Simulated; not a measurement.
# TiTeS: the cost of one run

Program: an electronic-structure code. Level of theory: DFT PBE+D3(BJ), scalar-relativistic, plane waves, PAW. These are calculated values, not measurements.

1 further run of the same task is left out (set aside as unsound or not needed).

### Step 1. The system as given

Symmetry: P3m1, No. 156, trigonal system. Conventional cell: a = 3.604 Å, b = 3.604 Å, c = 6.526 Å, α = 90.00°, β = 90.00°, γ = 120.00°. Ti (site symmetry 3m) is surrounded by 3 S at 2.41 Å and 3 Te at 2.80 Å. Around Te (site symmetry 3m) lie 3 Ti at 2.80 Å. Around S (site symmetry 3m) lie 3 Ti at 2.41 Å.

Structure file:

```
CELL_PARAMETERS angstrom
3.60350 0.00000 0.00000
-1.80175 3.12072 0.00000
0.00000 0.00000 6.52559
ATOMIC_POSITIONS crystal
Ti 0.33333 0.66667 0.03327
Te 0.00000 0.00000 0.74701
S 0.66667 0.33333 0.21972
```

Source of the structure: the Materials Project (structure only).

(A quick probe on a coarse mesh, which set the mesh and smearing, is not shown.)

### Step 3. The relaxation

input.yaml reads:

```yaml
crystal:
  lattice:
    - [3.6035012298, 0.0, 0.0]
    - [-1.8017506149, 3.1207236076, 0.0]
    - [0.0, 0.0, 6.5255863808]
  atoms:
    - { symbol: Ti, position: [0.33333333, 0.66666667, 0.03326523] }
    - { symbol: Te, position: [0.0, 0.0, 0.7470097] }
    - { symbol: S, position: [0.66666667, 0.33333333, 0.21972407] }
basis:
  ecutwfc: 420
kpoints:
  mp_grid: { grid: [12, 12, 6] }
hamiltonian:
  xc: pbe
  dispersion: d3bj
scf:
  occupations: { method: gaussian, width: 0.1 }
output:
  forces: true
  stress: true
  eigenvalues: true
relax:
  adjacent_minimum: "off"
  f_tol: 0.02
  max_steps: 70
  cell: { stress_tol: 0.1 }
```

On the command line:

```
$ dft run input.yaml --threads 2 --pin off --max-ram 5120MiB --backend cpu --events-out ev --progress --plain --runs-dir out
```

Q: Estimate wall time and peak memory on 2 threads of Arm Neoverse V2, shared host.

About 41 s, with a peak of 0.51 GiB.
